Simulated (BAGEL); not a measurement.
# C2H2BrF3 (2-bromo-1,1,1-trifluoroethane) at 4 levels

Aim: a comparison of 4 runs (HF/STO-3G, HF/3-21G, HF/6-31G*, HF/cc-pVDZ) of C2H2BrF3 (2-bromo-1,1,1-trifluoroethane). 

The results are computed with BAGEL 1.2.2.

4 further runs of the same task are left out: 2 that didn't finish, 2 set aside as unsound or not needed. Runs told in other sessions of the task aren't counted.

## (1) The structure to begin with

C2H2BrF3: 8 atoms, total charge 0, spin state singlet. As SMILES, `FC(F)(F)CBr`. The C5–Br6 distance was set to 2.883 Å, away from the relaxed value. At this shape a bond of the SMILES string is far longer than usual.

Bond lengths: F1–C2 1.332 Å, C2–F3 1.332 Å, C2–F4 1.342 Å, C2–C5 1.510 Å, C5–H7 1.087 Å, C5–H8 1.087 Å. Angles: F1–C2–F3 108.0°, F1–C2–F4 107.6°, F1–C2–C5 112.4°, F3–C2–F4 107.6°, F3–C2–C5 112.5°, F4–C2–C5 108.5°, C2–C5–H7 108.9°, C2–C5–H8 108.9°, H7–C5–H8 110.3°. A long bond or contact: C5–Br6 2.883 Å.

## (2) A single-point energy at HF/STO-3G (density fitting with cc-pvqz-jkfit) (run 1)

calc.json

```json
{ "bagel" : [

{
  "title" : "molecule",
  "basis" : "sto-3g",
  "df_basis" : "cc-pvqz-jkfit",
  "angstrom" : "true",
  "geometry" : [
    { "atom" : "F", "xyz" : [   -0.461184,   -1.834142,    0.619849 ] },
    { "atom" : "C", "xyz" : [    0.410426,   -1.395812,   -0.286961 ] },
    { "atom" : "F", "xyz" : [    1.569836,   -1.173022,    0.329499 ] },
    { "atom" : "F", "xyz" : [    0.605966,   -2.385402,   -1.172471 ] },
    { "atom" : "C", "xyz" : [   -0.091674,   -0.180182,   -1.028491 ] },
    { "atom" : "Br", "xyz" : [   -0.560950,    2.058650,    0.726410 ] },
    { "atom" : "H", "xyz" : [   -1.029654,   -0.429542,   -1.518461 ] },
    { "atom" : "H", "xyz" : [    0.652206,    0.115508,   -1.764191 ] }
  ]
},
{
  "title" : "hf"
},
{
  "title" : "print",
  "file" : "orbitals.molden",
  "orbitals" : "true"
}

]}
```

Launch:

```
$ BAGEL_NUM_THREADS=1 BAGEL calc.json > calc.out
```

Log:

```text
* using 1 threads per process

  ===============================================================
  ===============================================================

  *** Geometry ***

  { "atom" : "F", "xyz" : [     -0.871511,     -3.466026,      1.171345 ] },
  { "atom" : "C", "xyz" : [      0.775593,     -2.637702,     -0.542278 ] },
  { "atom" : "F", "xyz" : [      2.966560,     -2.216690,      0.622663 ] },
  { "atom" : "F", "xyz" : [      1.145110,     -4.507756,     -2.215649 ] },
  { "atom" : "C", "xyz" : [     -0.173239,     -0.340495,     -1.943566 ] },
  { "atom" : "Br", "xyz" : [     -1.060042,      3.890285,      1.372716 ] },
  { "atom" : "H", "xyz" : [     -1.945764,     -0.811717,     -2.869475 ] },
  { "atom" : "H", "xyz" : [      1.232491,      0.218278,     -3.333838 ] },

  Number of auxiliary basis functions:      850

  Since a DF basis is specified, we compute 2- and 3-index integrals:
    o Being stored without compression. Storage requirement is 0.014 GB

  Number of basis functions:       45
  Number of electrons      :       76

    * METHOD: MOLECULE                             0.77

  *** RHF ***

  === Nuclear Repulsion ===
   390.7548305310

      * DIIS with orbital gradients will be used.

  === RHF iteration (sto-3g) ===
      0      -2914.19646678          0.02142506           0.13
      1      -2914.34381260          0.01779052           0.12
      2      -2914.56684182          0.00341971           0.12
      3      -2914.57593481          0.00070844           0.12
      4      -2914.57654488          0.00010901           0.13
      5      -2914.57656065          0.00003813           0.12
      6      -2914.57656293          0.00000932           0.12
      7      -2914.57656308          0.00000346           0.12
      8      -2914.57656312          0.00000122           0.12
      9      -2914.57656312          0.00000071           0.12
     10      -2914.57656313          0.00000041           0.12
     11      -2914.57656313          0.00000016           0.12
     12      -2914.57656313          0.00000002           0.13
     13      -2914.57656313          0.00000000           0.13
    * SCF iteration converged.

    * Permanent dipole moment:
           (    0.001306,     0.380045,     0.853796) a.u.

    * METHOD: HF                                   1.94

    * METHOD: PRINT                                0.01

  ===============================================================
```

Run time: 2.9 s. Hardware: 1 thread of Arm Neoverse V1, shared host; peak memory 0.12 GiB.

## (3) The energy at HF/3-21G (density fitting with cc-pvqz-jkfit) (run 2)

input.json

```json
{ "bagel": [

{
  "title": "molecule",
  "basis": "3-21g",
  "df_basis": "cc-pvqz-jkfit",
  "angstrom": true,
  "geometry": [
    { "atom": "F", "xyz": [   -0.461184,   -1.834142,    0.619849 ] },
    { "atom": "C", "xyz": [    0.410426,   -1.395812,   -0.286961 ] },
    { "atom": "F", "xyz": [    1.569836,   -1.173022,    0.329499 ] },
    { "atom": "F", "xyz": [    0.605966,   -2.385402,   -1.172471 ] },
    { "atom": "C", "xyz": [   -0.091674,   -0.180182,   -1.028491 ] },
    { "atom": "Br", "xyz": [   -0.560950,    2.058650,    0.726410 ] },
    { "atom": "H", "xyz": [   -1.029654,   -0.429542,   -1.518461 ] },
    { "atom": "H", "xyz": [    0.652206,    0.115508,   -1.764191 ] }
  ]
},
{
  "title": "hf"
},
{
  "title": "print",
  "file": "orbitals.molden",
  "orbitals": true
}

]}
```

Launch:

```
$ BAGEL_NUM_THREADS=1 BAGEL input.json > input.out
```

Log:

```text
* using 1 threads per process

  ===============================================================
  ===============================================================

  *** Geometry ***

  { "atom" : "F", "xyz" : [     -0.871511,     -3.466026,      1.171345 ] },
  { "atom" : "C", "xyz" : [      0.775593,     -2.637702,     -0.542278 ] },
  { "atom" : "F", "xyz" : [      2.966560,     -2.216690,      0.622663 ] },
  { "atom" : "F", "xyz" : [      1.145110,     -4.507756,     -2.215649 ] },
  { "atom" : "C", "xyz" : [     -0.173239,     -0.340495,     -1.943566 ] },
  { "atom" : "Br", "xyz" : [     -1.060042,      3.890285,      1.372716 ] },
  { "atom" : "H", "xyz" : [     -1.945764,     -0.811717,     -2.869475 ] },
  { "atom" : "H", "xyz" : [      1.232491,      0.218278,     -3.333838 ] },

  Number of auxiliary basis functions:      850

  Since a DF basis is specified, we compute 2- and 3-index integrals:
    o Being stored without compression. Storage requirement is 0.034 GB

  Number of basis functions:       71
  Number of electrons      :       76

    * METHOD: MOLECULE                             0.79

  *** RHF ***

  === Nuclear Repulsion ===
   390.7548305310

      * DIIS with orbital gradients will be used.

  === RHF iteration (3-21g) ===
      0      -2932.83964915          0.02493963           0.22
      1      -2932.99506260          0.01879162           0.21
      2      -2933.13165456          0.00216249           0.22
      3      -2933.13441933          0.00102365           0.22
      4      -2933.13503314          0.00013554           0.20
      5      -2933.13505694          0.00004535           0.21
      6      -2933.13505890          0.00001113           0.21
      7      -2933.13505907          0.00000323           0.22
      8      -2933.13505908          0.00000156           0.21
      9      -2933.13505909          0.00000058           0.21
     10      -2933.13505909          0.00000029           0.21
     11      -2933.13505909          0.00000019           0.22
     12      -2933.13505909          0.00000010           0.21
     13      -2933.13505909          0.00000006           0.21
     14      -2933.13505909          0.00000002           0.20
     15      -2933.13505909          0.00000001           0.21
    * SCF iteration converged.

    * Permanent dipole moment:
           (    0.092725,     0.261234,     1.216703) a.u.

    * METHOD: HF                                   3.73

    * METHOD: PRINT                                0.01

  ===============================================================
```

Run time: 4.8 s. Hardware: 1 thread of Arm Neoverse V1, shared host; peak memory 0.18 GiB.

Run 3 isn't shown in full; the table further down has it.

## (4) The energy at HF/cc-pVDZ (density fitting with cc-pvqz-jkfit) (run 4)

calc.json: that of step 2 with these lines changed.

```diff
@@ -4,3 +4,3 @@
   "title" : "molecule",
-  "basis" : "sto-3g",
+  "basis" : "cc-pvdz.json",
   "df_basis" : "cc-pvqz-jkfit",
@@ -18,10 +18,4 @@
 },
-{
-  "title" : "hf"
-},
-{
-  "title" : "print",
-  "file" : "orbitals.molden",
-  "orbitals" : "true"
-}
+{ "title" : "hf" },
+{ "title" : "print", "file" : "orbitals.molden", "orbitals" : "true" }
```

The basis set cc-pVDZ is read from a file made from the Basis Set Exchange's data (not shown).

Launch:

```
$ BAGEL_NUM_THREADS=1 BAGEL calc.json > calc.out
```

Log:

```text
* using 1 threads per process

  ===============================================================
  ===============================================================

  *** Geometry ***

  { "atom" : "F", "xyz" : [     -0.871511,     -3.466026,      1.171345 ] },
  { "atom" : "C", "xyz" : [      0.775593,     -2.637702,     -0.542278 ] },
  { "atom" : "F", "xyz" : [      2.966560,     -2.216690,      0.622663 ] },
  { "atom" : "F", "xyz" : [      1.145110,     -4.507756,     -2.215649 ] },
  { "atom" : "C", "xyz" : [     -0.173239,     -0.340495,     -1.943566 ] },
  { "atom" : "Br", "xyz" : [     -1.060042,      3.890285,      1.372716 ] },
  { "atom" : "H", "xyz" : [     -1.945764,     -0.811717,     -2.869475 ] },
  { "atom" : "H", "xyz" : [      1.232491,      0.218278,     -3.333838 ] },

  Number of auxiliary basis functions:      850

  Since a DF basis is specified, we compute 2- and 3-index integrals:
    o Being stored without compression. Storage requirement is 0.078 GB

  Number of basis functions:      107
  Number of electrons      :       76

    * METHOD: MOLECULE                             0.97

  *** RHF ***

  === Nuclear Repulsion ===
   390.7548305310

      * DIIS with orbital gradients will be used.

  === RHF iteration (cc-pvdz.json) ===
      0      -2947.23884963          0.01485141           0.34
      1      -2947.39917351          0.01165555           0.31
      2      -2947.51947089          0.00128447           0.32
      3      -2947.52164057          0.00070328           0.31
      4      -2947.52227561          0.00008964           0.32
      5      -2947.52229224          0.00002905           0.34
      6      -2947.52229398          0.00000899           0.34
      7      -2947.52229416          0.00000268           0.34
      8      -2947.52229417          0.00000109           0.34
      9      -2947.52229418          0.00000050           0.34
     10      -2947.52229418          0.00000025           0.34
     11      -2947.52229418          0.00000016           0.35
     12      -2947.52229418          0.00000006           0.35
     13      -2947.52229418          0.00000002           0.34
     14      -2947.52229418          0.00000001           0.34
     15      -2947.52229418          0.00000000           0.33
    * SCF iteration converged.

    * Permanent dipole moment:
           (    0.000204,     0.604483,     1.345174) a.u.

    * METHOD: HF                                   5.92

    * METHOD: PRINT                                0.03

  ===============================================================
```

Run time: 7.2 s. Hardware: 1 thread of Arm Neoverse V1, shared host; peak memory 0.27 GiB.

## (5) The series

```csv
run,level,energy (Eh),dipole moment (D),HOMO energy (eV),LUMO energy (eV),wall time
1,HF/STO-3G (density fitting with cc-pvqz-jkfit),-2914.576563,2.38,-7.70,1.10,2.9 s
2,HF/3-21G (density fitting with cc-pvqz-jkfit),-2933.135059,3.17,-10.83,-1.55,4.8 s
3,"HF/6-31G* (density fitting with cc-pvqz-jkfit, spherical functions)",-2947.214330,4.02,-10.96,-1.63,7.5 s
4,HF/cc-pVDZ (density fitting with cc-pvqz-jkfit),-2947.522294,3.75,-10.94,-1.63,7.2 s
```

## (6) Results

| quantity | value |
| --- | --- |
| run 4: total energy | -2947.52229 Eh |
| run 4: dipole moment | 3.75 D |
| run 4: HOMO energy | -10.94 eV |
| run 4: LUMO energy | -1.63 eV |
| run 4: HOMO–LUMO gap | 9.30 eV |

In words: The dipole moment (its size) runs from 2.38 D (HF/STO-3G) to 4.02 D (HF/6-31G*). The HOMO–LUMO gap runs from 8.79 eV (HF/STO-3G) to 9.32 eV (HF/6-31G*). In run 1 the basis is minimal, so the values are rough. In all runs a closed-shell determinant meets a far-stretched bond; if it breaks into open shells, such a determinant describes it badly, and no broken-symmetry solution was shown. All runs together took 22 s, the longest 7.5 s.
